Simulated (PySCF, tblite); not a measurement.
# C₆H₄O₂: Lewis adducts, part 2 of 3

tblite 0.8.0 and PySCF 2.14.0. Atoms count from 0.

## Step 12: Optimising the geometry with GFN2-xTB

This step treats C₆H₅O₂−, `O=C1C=CC=C[C@H]1[O-]`.

What the job is given:

```
{"job": {"kind": "relax", "xc": "GFN2-xTB", "basis": "xTB"}, "charge": -1, "multiplicity": 1}
O      1.551600     2.101900     0.564200
C      0.808400     1.180800     0.280900
C     -0.632200     1.248000     0.331600
C     -1.404200     0.184800     0.031600
C     -0.815800    -1.125700    -0.275800
C      0.510800    -1.313700    -0.358400
C      1.448300    -0.194600    -0.090500
O      2.660200    -0.303200    -0.143000
H     -1.078400     2.216100     0.584500
H     -2.501900     0.239300     0.083800
H     -1.499400    -1.956300    -0.503500
H      0.956300    -2.283600    -0.607400
H      1.481300    -0.312800     1.032700
```

What it wrote:

```text
step      E/eV     max force
  0    -642.65416    7.304
  1    -643.08029    3.616
  2    -643.27767    2.149
  3    -643.45825    1.451
  4    -643.55375    0.969
  5    -643.62426    0.559
  6    -643.64122    0.325
  7    -643.65458    0.266
  8    -643.66151    0.231
  9    -643.66768    0.250
 10    -643.67179    0.194
 11    -643.67560    0.146
 12    -643.67838    0.177
 13    -643.68082    0.180
 14    -643.68261    0.123
 15    -643.68378    0.095
 16    -643.68473    0.084
 17    -643.68555    0.106
 18    -643.68628    0.083
 19    -643.68683    0.049
 20    -643.68718    0.041
 21    -643.68746    0.047
 22    -643.68770    0.042
 23    -643.68790    0.034
 24    -643.68807    0.035
 25    -643.68826    0.042
 26    -643.68851    0.051
 27    -643.68882    0.050
 28    -643.68912    0.052
 29    -643.68939    0.043
 30    -643.68967    0.050
 31    -643.69000    0.058
 32    -643.69031    0.037
 33    -643.69049    0.033
 34    -643.69059    0.025
 35    -643.69067    0.026
 36    -643.69077    0.028
 37    -643.69087    0.033
 38    -643.69095    0.031
 39    -643.69101    0.023
 40    -643.69106    0.014
 41    -643.69109    0.014
 42    -643.69111    0.011
 43    -643.69112    0.009
```

The steps of the relaxation: (not every step is listed)

| step | energy from step 0 (eV) | largest force (eV/Å) |
| --- | --- | --- |
| 0 | 0.0000 | 7.3041 |
| 1 | -0.4261 | 3.6163 |
| 2 | -0.6235 | 2.1488 |
| 3 | -0.8041 | 1.4509 |
| 4 | -0.8996 | 0.9694 |
| 5 | -0.9701 | 0.5591 |
| 6 | -0.9871 | 0.3246 |
| 7 | -1.0004 | 0.2655 |
| 8 | -1.0073 | 0.2306 |
| 11 | -1.0214 | 0.1456 |
| 14 | -1.0284 | 0.1226 |
| 17 | -1.0314 | 0.1063 |
| 20 | -1.0330 | 0.0412 |
| 23 | -1.0337 | 0.0336 |
| 26 | -1.0343 | 0.0506 |
| 29 | -1.0352 | 0.0428 |
| 32 | -1.0361 | 0.0374 |
| 35 | -1.0365 | 0.0260 |
| 38 | -1.0368 | 0.0311 |
| 39 | -1.0368 | 0.0232 |
| 40 | -1.0369 | 0.0140 |
| 41 | -1.0369 | 0.0136 |
| 42 | -1.0369 | 0.0108 |
| 43 | -1.0370 | 0.0094 |

Distances of close pairs at the start and the end, largest changes first:

| bond | before (Å) | after (Å) | change (Å) |
| --- | --- | --- | --- |
| C6–O7 | 1.218 | 1.289 | +0.071 |
| C3–C4 | 1.469 | 1.409 | -0.060 |
| C6–H12 | 1.130 | 1.165 | +0.035 |
| C2–C3 | 1.348 | 1.366 | +0.018 |
| C3–H9 | 1.100 | 1.085 | -0.015 |
| C4–C5 | 1.342 | 1.356 | +0.014 |
| C4–H10 | 1.100 | 1.086 | -0.013 |
| C5–H11 | 1.096 | 1.084 | -0.012 |

The next job starts from the end point, and lists it.

## Step 13: Infrared spectrum with GFN2-xTB

What the job is given:

```
{"job": {"kind": "ir", "xc": "GFN2-xTB", "basis": "xTB"}, "charge": -1, "multiplicity": 1}
O      1.515184     2.202329     0.399582
C      0.837359     1.186337     0.263060
C     -0.595528     1.190348     0.394018
C     -1.392037     0.118820     0.105961
C     -0.839569    -1.120582    -0.271955
C      0.505900    -1.271671    -0.347255
C      1.484209    -0.236887     0.098510
O      2.719978    -0.356048    -0.247441
H     -1.048458     2.172184     0.506237
H     -2.471423     0.233861     0.106898
H     -1.507230    -1.925161    -0.566641
H      0.942547    -2.173743    -0.759288
H      1.334062    -0.338830     1.249099
```

What it wrote:

```text
mode    cm-1     km/mol
  1     105.1      1.13
  2     230.4      8.13
  3     296.7      1.33
  4     404.6      5.83
  5     419.0     18.38
  6     464.5      4.56
  7     507.8     17.33
  8     533.5      2.13
  9     604.4     64.20
 10     655.1      8.79
 11     683.6     15.44
 12     815.9     10.60
 13     819.7     10.86
 14     839.9     11.61
 15     892.7      1.41
 16     926.8     10.60
 17     997.9     11.73
 18    1054.9     10.32
 19    1092.1      3.74
 20    1121.4      4.61
 21    1176.6      2.20
 22    1200.9      2.19
 23    1302.9    102.18
 24    1356.4    124.67
 25    1413.8      8.88
 26    1495.6     87.35
 27    1587.6     26.60
 28    1649.3    622.83
 29    2082.5    275.23
 30    2980.0     70.60
 31    2985.4    105.24
 32    3009.5    220.35
 33    3037.0     80.50
ZPE 231.737  H(298)-E 251.755  G(298)-E 151.312 kJ/mol  S 336.89 J/(mol K)
```

The strongest bands and the atoms that carry them (share of the mass-weighted mode):

| cm⁻¹ | km/mol | atoms |
| --- | --- | --- |
| 1303 | 102.2 | O7 23 %, C6 22 %, H10 19 % |
| 1356 | 124.7 | C6 24 %, H9 16 %, O7 13 % |
| 1496 | 87.3 | C3 37 %, C4 30 %, C2 14 %, C5 12 % |
| 1649 | 622.8 | C1 62 %, O0 33 % |
| 2082 | 275.2 | H12 93 % |
| 2985 | 105.2 | H8 73 %, H9 16 % |
| 3010 | 220.3 | H9 62 %, H8 19 % |
| 3037 | 80.5 | H11 86 % |

## Step 14: Optimising the geometry at PBE0-D3(BJ)/ma-def2-SVP

This step treats C₆H₅O₂−, `O=C1C=CC=C[C@H]1[O-]`.

Settings changed since step 13:

```diff
@@ -1,2 +1,2 @@
-{"job": {"kind": "ir", "xc": "GFN2-xTB", "basis": "xTB"}, "charge": -1, "multiplicity": 1}
+{"job": {"xc": "PBE0", "basis": "ma-def2-SVP", "d3": "d3bj", "grid": 1, "kind": "geom"}, "charge": -1, "multiplicity": 1}
 O      1.515184     2.202329     0.399582
```

What it wrote:

```text
step   0  E = -381.37772267  max force = 0.021482
step   1  E = -381.38065977  max force = 0.010702
step   2  E = -381.38122548  max force = 0.004681
step   3  E = -381.38132894  max force = 0.000918
step   4  E = -381.38133933  max force = 0.000511
step   5  E = -381.38064803  max force = 0.007618
step   6  E = -381.38111633  max force = 0.004641
step   7  E = -381.38128796  max force = 0.003170
step   8  E = -381.38134252  max force = 0.002010
step   9  E = -381.38138548  max force = 0.000185
step  10  E = -381.38138707  max force = 0.000364
optimisation converged
```

It took 98 s on 1 thread of Arm Neoverse V2, shared host; peak memory 0.67 GiB.

The steps of the relaxation: (the energy doesn't fall at every step)

| step | energy from step 0 (eV) | largest force component (eV/Å) |
| --- | --- | --- |
| 0 | 0.0000 | 1.1046 |
| 1 | -0.0799 | 0.5503 |
| 2 | -0.0953 | 0.2407 |
| 3 | -0.0981 | 0.0472 |
| 4 | -0.0984 | 0.0263 |
| 5 | -0.0796 | 0.3917 |
| 6 | -0.0923 | 0.2386 |
| 7 | -0.0970 | 0.1630 |
| 8 | -0.0985 | 0.1034 |
| 9 | -0.0997 | 0.0095 |
| 10 | -0.0997 | 0.0187 |

Distances of close pairs at the start and the end, largest changes first:

| bond | before (Å) | after (Å) | change (Å) |
| --- | --- | --- | --- |
| C6–H12 | 1.165 | 1.202 | +0.037 |
| C1–C2 | 1.439 | 1.474 | +0.035 |
| C1–C6 | 1.572 | 1.546 | -0.026 |
| C3–C4 | 1.409 | 1.432 | +0.023 |
| C5–H11 | 1.084 | 1.096 | +0.013 |
| C5–C6 | 1.492 | 1.504 | +0.011 |
| C3–H9 | 1.085 | 1.097 | +0.011 |
| C2–H8 | 1.087 | 1.096 | +0.009 |

The end geometry stands in the next job.

| at the end point | value |
| --- | --- |
| point group (found at 0.08 Å tolerance) | C1 |
| rotational constants (GHz, main isotopes) | 3.178, 2.342, 1.370 |

## Step 15: Single point (C₆H₅O₂−, O=C1C=CC=C[C@H]1[O-]): wB97X-D3(BJ)/ma-def2-SVP

Geometry: PBE0-D3(BJ)/ma-def2-SVP.

What the job is given:

```
{"job": {"kind": "sp", "xc": "wB97X", "basis": "ma-def2-SVP", "d3": "d3bj", "grid": 2}, "charge": -1, "multiplicity": 1}
O      1.465398     2.209987     0.520213
C      0.833064     1.175895     0.357275
C     -0.638431     1.162944     0.445546
C     -1.395982     0.121564    -0.008889
C     -0.794152    -1.097884    -0.457388
C      0.561327    -1.226217    -0.408727
C      1.503709    -0.203206     0.162364
O      2.765413    -0.307287    -0.055023
H     -1.105270     2.117635     0.713858
H     -2.487872     0.219653    -0.037721
H     -1.426042    -1.908804    -0.835008
H      1.057784    -2.141704    -0.751267
H      1.148459    -0.433766     1.286884
```

What it wrote:

```text
coarse grid: 11792 points
cycle   1  E = -381.5493383761  dE =  1.730e+00  |g| = 1.187e+00  |ddm| = 1.677e+01
cycle   2  E = -381.0790073073  dE =  4.703e-01  |g| = 1.991e+00  |ddm| = 2.493e+02
cycle   3  E = -381.8596543693  dE = -7.806e-01  |g| = 1.220e-01  |ddm| = 2.072e+02
cycle   4  E = -381.8630987821  dE = -3.444e-03  |g| = 7.131e-02  |ddm| = 4.847e+00
cycle   5  E = -381.8645022847  dE = -1.404e-03  |g| = 2.432e-02  |ddm| = 3.006e+00
cycle   6  E = -381.8647118616  dE = -2.096e-04  |g| = 8.723e-03  |ddm| = 4.751e-01
cycle   7  E = -381.8647932914  dE = -8.143e-05  |g| = 4.013e-03  |ddm| = 1.908e-01
cycle   8  E = -381.8648242613  dE = -3.097e-05  |g| = 2.207e-03  |ddm| = 2.344e-01
cycle   9  E = -381.8648303877  dE = -6.126e-06  |g| = 7.554e-04  |ddm| = 1.738e-01
final grid: 116528 points
cycle  10  E = -381.9307096694  dE = -1.964e-05  |g| = 7.164e-03  |ddm| = 3.334e-01
cycle  11  E = -381.9307020298  dE =  7.640e-06  |g| = 9.812e-03  |ddm| = 5.444e-01
cycle  12  E = -381.9307196909  dE = -1.766e-05  |g| = 3.499e-04  |ddm| = 3.537e-01
cycle  13  E = -381.9307197597  dE = -6.883e-08  |g| = 2.795e-04  |ddm| = 2.016e-02
cycle  14  E = -381.9307197941  dE = -3.441e-08  |g| = 8.146e-05  |ddm| = 6.970e-03
cycle  15  E = -381.9307198041  dE = -1.000e-08  |g| = 5.563e-05  |ddm| = 3.551e-03
cycle  16  E = -381.9307198092  dE = -5.020e-09  |g| = 2.108e-05  |ddm| = 3.664e-03
converged SCF energy = -381.9307198092
```

Run time: 8.1 s. Hardware: 1 thread of Arm Neoverse V2, shared host; peak memory 0.89 GiB.

## Step 16: Single point (C₆H₅O₂−, O=C1C=CC=C[C@H]1[O-]): wB97X-D3(BJ)/ma-def2-SVP in dichloromethane

Geometry: PBE0-D3(BJ)/ma-def2-SVP.

Settings changed since step 15:

```diff
@@ -1,2 +1,2 @@
-{"job": {"kind": "sp", "xc": "wB97X", "basis": "ma-def2-SVP", "d3": "d3bj", "grid": 2}, "charge": -1, "multiplicity": 1}
+{"job": {"kind": "sp", "xc": "wB97X", "basis": "ma-def2-SVP", "d3": "d3bj", "grid": 2, "solvent": "dichloromethane"}, "charge": -1, "multiplicity": 1}
 O      1.465398     2.209987     0.520213
```

What it wrote:

```text
final grid: 116528 points
cycle   1  E = -382.0249223777  dE = -5.362e-03  |g| = 5.804e-02  |ddm| = 2.589e+01
cycle   2  E = -382.0253805860  dE = -4.582e-04  |g| = 5.865e-02  |ddm| = 3.631e+00
cycle   3  E = -382.0260872886  dE = -7.067e-04  |g| = 1.004e-02  |ddm| = 1.679e+00
cycle   4  E = -382.0261529374  dE = -6.565e-05  |g| = 5.670e-03  |ddm| = 8.663e-01
cycle   5  E = -382.0261682257  dE = -1.529e-05  |g| = 1.257e-03  |ddm| = 3.721e-01
cycle   6  E = -382.0261696198  dE = -1.394e-06  |g| = 7.119e-04  |ddm| = 3.507e-02
cycle   7  E = -382.0261700144  dE = -3.947e-07  |g| = 2.886e-04  |ddm| = 3.796e-02
cycle   8  E = -382.0261701138  dE = -9.936e-08  |g| = 1.452e-04  |ddm| = 1.346e-02
cycle   9  E = -382.0261701331  dE = -1.928e-08  |g| = 4.990e-05  |ddm| = 3.809e-03
cycle  10  E = -382.0261701381  dE = -5.026e-09  |g| = 2.657e-05  |ddm| = 2.803e-03
converged SCF energy = -382.0261701381
```

Wall time 8.1 s (1 thread of Arm Neoverse V2, shared host); peak memory 0.99 GiB.

## Step 17: Geometry optimisation with GFN2-xTB

This step treats C₇H₇O₂−, `C[C@@H]1C=CC(=O)C([O-])=C1`.

What the job is given:

```
{"job": {"kind": "relax", "xc": "GFN2-xTB", "basis": "xTB"}, "charge": -1, "multiplicity": 1}
O      1.551600     2.101900     0.564200
C      0.808400     1.180800     0.280900
C     -0.632200     1.248000     0.331600
C     -1.404200     0.184800     0.031600
C     -0.815800    -1.125700    -0.275800
C      0.510800    -1.313700    -0.358400
C      1.448300    -0.194600    -0.090500
O      2.660200    -0.303200    -0.143000
H     -1.078400     2.216100     0.584500
H     -2.501900     0.239300     0.083800
H     -1.499400    -1.956300    -0.503500
H      0.956300    -2.283600    -0.607400
C     -0.746100    -0.677800    -1.736500
H      0.310100    -0.797700    -2.146200
H     -1.423300    -1.281500    -2.378300
H     -1.039300     0.389000    -1.828900
```

What it wrote:

```text
step      E/eV     max force
  0    -727.04438   10.236
  1    -728.42171    4.142
  2    -729.07973    2.740
  3    -729.55027    1.283
  4    -729.69488    1.035
  5    -729.88491    0.917
  6    -729.95555    0.767
  7    -730.03005    0.660
  8    -730.07547    0.518
  9    -730.09760    0.427
 10    -730.12287    0.460
 11    -730.15471    0.575
 12    -730.19040    0.518
 13    -730.22491    0.492
 14    -730.25484    0.397
 15    -730.28089    0.364
 16    -730.30034    0.330
 17    -730.31240    0.282
 18    -730.32088    0.207
 19    -730.32764    0.191
 20    -730.33451    0.212
 21    -730.34198    0.206
 22    -730.34855    0.197
 23    -730.35419    0.173
 24    -730.36020    0.184
 25    -730.36827    0.244
 26    -730.37922    0.294
 27    -730.39063    0.289
 28    -730.39852    0.175
 29    -730.40294    0.152
 30    -730.40720    0.172
 31    -730.41201    0.205
 32    -730.41591    0.195
 33    -730.41828    0.170
 34    -730.42053    0.125
 35    -730.42288    0.106
 36    -730.42509    0.118
 37    -730.42695    0.116
 38    -730.42854    0.100
 39    -730.43026    0.117
 40    -730.43280    0.139
 41    -730.43659    0.194
 42    -730.44200    0.209
 43    -730.44797    0.201
 44    -730.45355    0.162
 45    -730.45782    0.152
 46    -730.46157    0.188
 47    -730.46451    0.169
 48    -730.46760    0.160
 49    -730.47112    0.149
 50    -730.47528    0.169
 51    -730.48118    0.263
 52    -730.48779    0.255
 53    -730.48773    0.450
 54    -730.50080    0.175
 55    -730.50650    0.167
 56    -730.51414    0.150
 57    -730.51715    0.155
 58    -730.52343    0.219
 59    -730.52876    0.143
 60    -730.53289    0.175
 61    -730.53460    0.103
 62    -730.53589    0.095
 63    -730.53741    0.093
 64    -730.53932    0.132
 65    -730.54082    0.106
 66    -730.54224    0.075
 67    -730.54319    0.084
 68    -730.54409    0.090
 69    -730.54516    0.093
 70    -730.54650    0.106
 71    -730.54776    0.071
 72    -730.54868    0.064
 73    -730.54927    0.062
 74    -730.54969    0.068
 75    -730.55006    0.048
 76    -730.55040    0.044
 77    -730.55064    0.046
 78    -730.55080    0.023
 79    -730.55091    0.020
 80    -730.55098    0.019
 81    -730.55104    0.019
 82    -730.55110    0.018
 83    -730.55114    0.015
 84    -730.55118    0.015
 85    -730.55122    0.020
 86    -730.55127    0.025
 87    -730.55134    0.025
 88    -730.55142    0.021
 89    -730.55150    0.023
 90    -730.55161    0.025
 91    -730.55175    0.034
 92    -730.55193    0.039
 93    -730.55213    0.031
 94    -730.55227    0.034
 95    -730.55239    0.035
 96    -730.55254    0.037
 97    -730.55274    0.053
 98    -730.55305    0.075
 99    -730.55345    0.078
100    -730.55394    0.095
101    -730.55436    0.139
102    -730.55511    0.064
103    -730.55580    0.054
104    -730.55604    0.029
105    -730.55613    0.032
106    -730.55617    0.020
107    -730.55624    0.032
108    -730.55629    0.022
109    -730.55632    0.017
110    -730.55633    0.013
111    -730.55634    0.008
```

Step by step: (not every step is listed)

| step | energy from step 0 (eV) | largest force (eV/Å) |
| --- | --- | --- |
| 0 | 0.0000 | 10.2364 |
| 1 | -1.3773 | 4.1415 |
| 2 | -2.0353 | 2.7400 |
| 3 | -2.5059 | 1.2830 |
| 4 | -2.6505 | 1.0347 |
| 5 | -2.8405 | 0.9165 |
| 6 | -2.9112 | 0.7675 |
| 7 | -2.9857 | 0.6601 |
| 8 | -3.0311 | 0.5181 |
| 17 | -3.2680 | 0.2819 |
| 26 | -3.3348 | 0.2945 |
| 35 | -3.3785 | 0.1065 |
| 44 | -3.4092 | 0.1619 |
| 53 | -3.4434 | 0.4501 |
| 62 | -3.4915 | 0.0950 |
| 71 | -3.5034 | 0.0709 |
| 80 | -3.5066 | 0.0194 |
| 89 | -3.5071 | 0.0232 |
| 98 | -3.5087 | 0.0754 |
| 106 | -3.5118 | 0.0197 |
| 107 | -3.5119 | 0.0318 |
| 108 | -3.5119 | 0.0221 |
| 109 | -3.5119 | 0.0166 |
| 110 | -3.5119 | 0.0127 |
| 111 | -3.5120 | 0.0082 |

Distances of close pairs at the start and the end, largest changes first:

| bond | before (Å) | after (Å) | change (Å) |
| --- | --- | --- | --- |
| C4–C5 | 1.342 | 1.489 | +0.147 |
| C5–C6 | 1.484 | 1.386 | -0.099 |
| C1–C6 | 1.562 | 1.502 | -0.060 |
| C12–H13 | 1.139 | 1.089 | -0.051 |
| C6–O7 | 1.218 | 1.259 | +0.041 |
| C1–C2 | 1.443 | 1.471 | +0.028 |
| C12–H15 | 1.110 | 1.088 | -0.022 |
| C12–H14 | 1.111 | 1.092 | -0.020 |

The next job starts from the end point, and lists it.

## Step 18: Infrared spectrum with GFN2-xTB

What the job is given:

```
{"job": {"kind": "ir", "xc": "GFN2-xTB", "basis": "xTB"}, "charge": -1, "multiplicity": 1}
O      1.466176     2.115873     1.229952
C      0.881553     1.165786     0.702636
C     -0.580574     1.228131     0.556756
C     -1.312303     0.302733    -0.062048
C     -0.697863    -0.907494    -0.667836
C      0.774761    -0.983080    -0.461552
C      1.580393    -0.056930     0.181078
O      2.824177    -0.183538     0.329685
H     -1.049370     2.106583     0.992990
H     -2.391113     0.403831    -0.153972
H     -1.175608    -1.786211    -0.194236
H      1.256877    -1.862408    -0.875369
C     -1.056815    -0.969263    -2.166248
H     -0.648829    -1.874881    -2.611775
H     -2.138417    -0.962901    -2.313376
H     -0.627970    -0.110511    -2.678501
```

What it wrote:

```text
mode    cm-1     km/mol
  1      33.9      0.38
  2     109.0      0.77
  3     201.2      4.28
  4     230.6      1.13
  5     313.0      2.24
  6     328.9      1.52
  7     370.5      7.73
  8     409.2      1.02
  9     476.7      2.21
 10     539.5      1.16
 11     565.9     11.81
 12     662.3      5.40
 13     687.4     21.88
 14     723.6      7.04
 15     788.4     13.39
 16     809.7     23.82
 17     901.6      3.35
 18     912.1      1.49
 19     984.2      0.27
 20    1020.1      2.93
 21    1058.1      8.69
 22    1088.9     16.06
 23    1129.9      6.32
 24    1191.6     11.59
 25    1250.6     17.57
 26    1268.4      1.03
 27    1303.9     21.76
 28    1354.9      0.04
 29    1378.4     62.28
 30    1391.0     15.05
 31    1501.4      0.11
 32    1508.5      1.10
 33    1563.7    478.44
 34    1656.9    102.51
 35    1664.8    688.55
 36    2767.6    141.82
 37    2963.6     13.44
 38    2970.7    169.19
 39    2994.7    182.69
 40    3011.2      7.22
 41    3016.7    145.12
 42    3028.3     33.77
ZPE 311.815  H(298)-E 336.352  G(298)-E 225.540 kJ/mol  S 371.66 J/(mol K)
```

Which atoms move in the most intense modes:

| cm⁻¹ | km/mol | atoms |
| --- | --- | --- |
| 1378 | 62.3 | C5 30 %, C6 15 %, O7 14 % |
| 1564 | 478.4 | C6 32 %, C1 30 %, O0 15 %, C5 10 % |
| 1657 | 102.5 | C3 42 %, C2 35 % |
| 1665 | 688.5 | C6 26 %, C1 25 %, O0 14 % |
| 2768 | 141.8 | H10 93 % |
| 2971 | 169.2 | H14 69 %, H9 18 % |
| 2995 | 182.7 | H8 78 %, H9 13 % |
| 3017 | 145.1 | H11 60 %, H13 28 % |

## Step 19: Geometry optimisation at PBE0-D3(BJ)/ma-def2-SVP

This step treats C₇H₇O₂−, `C[C@@H]1C=CC(=O)C([O-])=C1`.

Settings changed since step 18:

```diff
@@ -1,2 +1,2 @@
-{"job": {"kind": "ir", "xc": "GFN2-xTB", "basis": "xTB"}, "charge": -1, "multiplicity": 1}
+{"job": {"xc": "PBE0", "basis": "ma-def2-SVP", "d3": "d3bj", "grid": 1, "kind": "geom"}, "charge": -1, "multiplicity": 1}
 O      1.466176     2.115873     1.229952
```

What it wrote:

```text
step   0  E = -420.65530027  max force = 0.018788
step   1  E = -420.65726458  max force = 0.003887
step   2  E = -420.65741235  max force = 0.001912
step   3  E = -420.65745801  max force = 0.001141
step   4  E = -420.65749714  max force = 0.000873
step   5  E = -420.65751164  max force = 0.000611
step   6  E = -420.65750001  max force = 0.001442
step   7  E = -420.65751808  max force = 0.000398
optimisation converged
```

Run time: 1.9 min. Hardware: 1 thread of Arm Neoverse V2, shared host; peak memory 0.84 GiB.

Step by step:

| step | energy from step 0 (eV) | largest force component (eV/Å) |
| --- | --- | --- |
| 0 | 0.0000 | 0.9661 |
| 1 | -0.0535 | 0.1999 |
| 2 | -0.0575 | 0.0983 |
| 3 | -0.0587 | 0.0587 |
| 4 | -0.0598 | 0.0449 |
| 5 | -0.0602 | 0.0314 |
| 6 | -0.0599 | 0.0742 |
| 7 | -0.0603 | 0.0205 |

Close pairs (by a distance rule), those that changed most:

| bond | before (Å) | after (Å) | change (Å) |
| --- | --- | --- | --- |
| C1–C6 | 1.502 | 1.527 | +0.025 |
| C5–C6 | 1.386 | 1.400 | +0.014 |
| C12–H14 | 1.092 | 1.106 | +0.014 |
| C12–H15 | 1.088 | 1.102 | +0.014 |
| C12–H13 | 1.089 | 1.101 | +0.013 |
| C5–H11 | 1.085 | 1.097 | +0.012 |
| C4–H10 | 1.107 | 1.119 | +0.012 |
| C2–C3 | 1.332 | 1.343 | +0.011 |

The final coordinates are the input of the step that follows.

| at the end point | value |
| --- | --- |
| point group (found at 0.08 Å tolerance) | C1 |
| rotational constants (GHz, main isotopes) | 2.852, 1.405, 0.992 |

[end of part 2 of 3]
